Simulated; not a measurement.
# K2Si2Sn: one candidate structure, part 4 of 4

Aim: relax K2Si2Sn from this start, CdN2Cl2 type (Cmmm, No. 65), and see where it ends.

DFT PBE, scalar-relativistic, plane waves, PAW.

## Step 5: Relaxation repeated (candidate A)

File input.yaml:

```yaml
crystal:
  lattice:
    - [3.0124303162, -6.0956493366, 0.0]
    - [3.0124303162, 6.0956493366, 0.0]
    - [0.0, 0.0, 4.3588682771]
  atoms:
    - { symbol: K, position: [0.6891597027, 0.3108402973, 0.0] }
    - { symbol: K, position: [0.3108402973, 0.6891597027, 0.0] }
    - { symbol: Si, position: [0.3078167867, 0.3078167867, 0.5] }
    - { symbol: Si, position: [0.6921832133, 0.6921832133, 0.5] }
    - { symbol: Sn, position: [0.0, 0.0, 0.0] }
basis:
  ecutwfc: 420
kpoints:
  mp_grid: { grid: [8, 8, 10] }
hamiltonian:
  xc: pbe
scf:
  occupations: { method: gaussian, width: 0.1 }
output:
  forces: true
  stress: true
  eigenvalues: true
relax:
  adjacent_minimum: "off"
  f_tol: 0.01
  max_steps: 80
  cell: { stress_tol: 0.05 }
```

The run is started by

```console
$ dft run input.yaml --threads 1 --pin off --max-ram 2560MiB --backend cpu --events-out ev --progress --plain --runs-dir out
```

The log of the run, shortened:

```text
Warning: RAYON_NUM_THREADS=1 ignored (pool sized by the plan → 1); use --threads N
[...]
Pseudopotentials: kind: paw
Pseudopotential: K, paw, valence charge 9, recommended cutoff 420 eV (normal), K.paw
Pseudopotential: Si, paw, valence charge 4, recommended cutoff 420 eV (normal), Si.paw
Pseudopotential: Sn, paw, valence charge 14, recommended cutoff 420 eV (normal), Sn.paw
Functional definition: PBE
[...]
Crystal: 5 atoms, lattice volume = 160.081 Å³
[...]
  cell:  # Å, volume = 159.4372 Å³
    - [3.0217211404754103, -6.103370284577155, 0.0]
    - [3.0217211404754103, 6.103370284577155, 0.0]
    - [0.0, 0.0, 4.322505100832404]
  atoms:
    - { symbol: K, position: [0.6900723585487478, 0.3099276414512524, 0.0] }
    - { symbol: K, position: [0.3099276414512524, 0.6900723585487478, 0.0] }
    - { symbol: Si, position: [0.30924761351121954, 0.30924761351121954, 0.5] }
    - { symbol: Si, position: [0.6907523864887803, 0.6907523864887803, 0.5] }
    - { symbol: Sn, position: [2.8792756908731694e-20, 2.8792756908731694e-20, 0.0] }
```

Wall time 2.3 min (1 thread of Arm Neoverse V1, shared host); peak memory 0.68 GiB.

The steps of the relaxation:

```csv
step,E - E(step 1) (eV/cell),largest force component (eV/Å),pressure (GPa),volume (Å³)
1,0.0000,0.0878,-0.11,160.08
2,-0.0018,0.0265,-0.04,159.70
3,-0.0020,0.0032,0.00,159.44
4,-0.0020,0.0033,0.00,159.44
```

Step 1 is the start. Step 4 repeats the geometry before it on a plane-wave basis chosen anew for that cell, so its energy need not be comparable with the rows above.

Lengths and angles in the start's conventional setting:

|  | before | after | change |
| --- | --- | --- | --- |
| a (Å) | 6.025 | 6.043 | +0.3 % |
| b (Å) | 12.191 | 12.207 | +0.1 % |
| c (Å) | 4.359 | 4.323 | -0.8 % |
| volume (Å³/atom) | 32.02 | 31.89 | -0.4 % |
| shortest distance (Å) | 2.316 | 2.306 | -0.4 % |
| space group (0.01 Å) | Cmmm | Cmmm | same |

Forces and stress were held to the start's 8 operations: a distortion of lower symmetry was not tested.

## Step 6: Variant: chi_scale 0.1

File input.yaml:

```yaml
crystal:
  lattice:
    - [3.0217211405, -6.1033702846, 0.0]
    - [3.0217211405, 6.1033702846, 0.0]
    - [0.0, 0.0, 4.3225051008]
  atoms:
    - { symbol: K, position: [0.6900723585, 0.3099276415, 0.0] }
    - { symbol: K, position: [0.3099276415, 0.6900723585, 0.0] }
    - { symbol: Si, position: [0.3092476135, 0.3092476135, 0.5] }
    - { symbol: Si, position: [0.6907523865, 0.6907523865, 0.5] }
    - { symbol: Sn, position: [0.0, 0.0, 0.0] }
basis:
  ecutwfc: 420
kpoints:
  mp_grid: { grid: [8, 8, 10] }
hamiltonian:
  xc: pbe
scf:
  occupations: { method: gaussian, width: 0.1 }
  initial_density: { chi_scale: 0.1 }
output:
  forces: true
  eigenvalues: true
  stress: true
```

The run is started by

```console
$ dft run input.yaml --threads 1 --pin off --max-ram 2560MiB --backend cpu --events-out ev --progress --plain --runs-dir out
```

The log of the run, shortened:

```text
Warning: RAYON_NUM_THREADS=1 ignored (pool sized by the plan → 1); use --threads N
[...]
Pseudopotentials: kind: paw
Pseudopotential: K, paw, valence charge 9, recommended cutoff 420 eV (normal), K.paw
Pseudopotential: Si, paw, valence charge 4, recommended cutoff 420 eV (normal), Si.paw
Pseudopotential: Sn, paw, valence charge 14, recommended cutoff 420 eV (normal), Sn.paw
Functional definition: PBE
[...]
Crystal: 5 atoms, lattice volume = 159.437 Å³
[...]
  atom   2  K     -0.00000000     0.00325260     0.00000000
  atom   3  Si    -0.00118083    -0.00000000     0.00000000
  atom   4  Si     0.00118083     0.00000000     0.00000000
  atom   5  Sn    -0.00000000     0.00000000     0.00000000
[...]
--- Stress (GPa, compression-positive) ---
       -0.006190       0.000000       0.000000
        0.000000      -0.011832      -0.000000
        0.000000      -0.000000       0.009349
  P = ⅓ Tr σ = -0.0029 GPa (-0.029 kbar)
--- Band table (eV; the first three rows and the last of 126) ---
[... band rows left out ...]
[...]
```

Run time: 45 s. Hardware: 1 thread of Arm Neoverse V1, shared host; peak memory 0.62 GiB.

```tsv
run	ending	energy change	pressure (GPa)	gap (eV)	force (eV/Å)	cycles	time
step 5	converged	0	0.0	0.00	0.00	-	2.3 min
variant	converged	0.0 meV/atom	0.0	0.00	0.00	10	45 s
```

Same state: the changed start leaves the energy within 0.5 meV/atom.

## Step 7: Ranking

The summary covers parts 1 to 4.

Formation energies count from the elements, computed with the same settings in runs not shown here.

Rows marked E are candidates relaxed earlier by the same steps.

| candidate | start | space group at the end | atoms | volume (Å³/atom) | energy above the lowest (meV/atom) | gap on the mesh (eV) | formation energy (eV/atom) |
| --- | --- | --- | --- | --- | --- | --- | --- |
| A | CdN2Cl2 type (Cmmm, No. 65) | Cmmm | 5 | 31.89 | 0.0 | 0.00 | +0.198 |
| E1 | CaMg2As2 type (P-3m1, No. 164) | P-3m1 | 5 | 38.01 | 42.7 | 0.00 | +0.240 |

In words: The lowest is A, in Cmmm; E1 follows 43 meV/atom higher. Other structures, not tried here, may lie lower. The lowest formation energy here, +0.20 eV/atom, is positive, so the elements lie lower than the structures tried; another structure of the compound can lie lower.
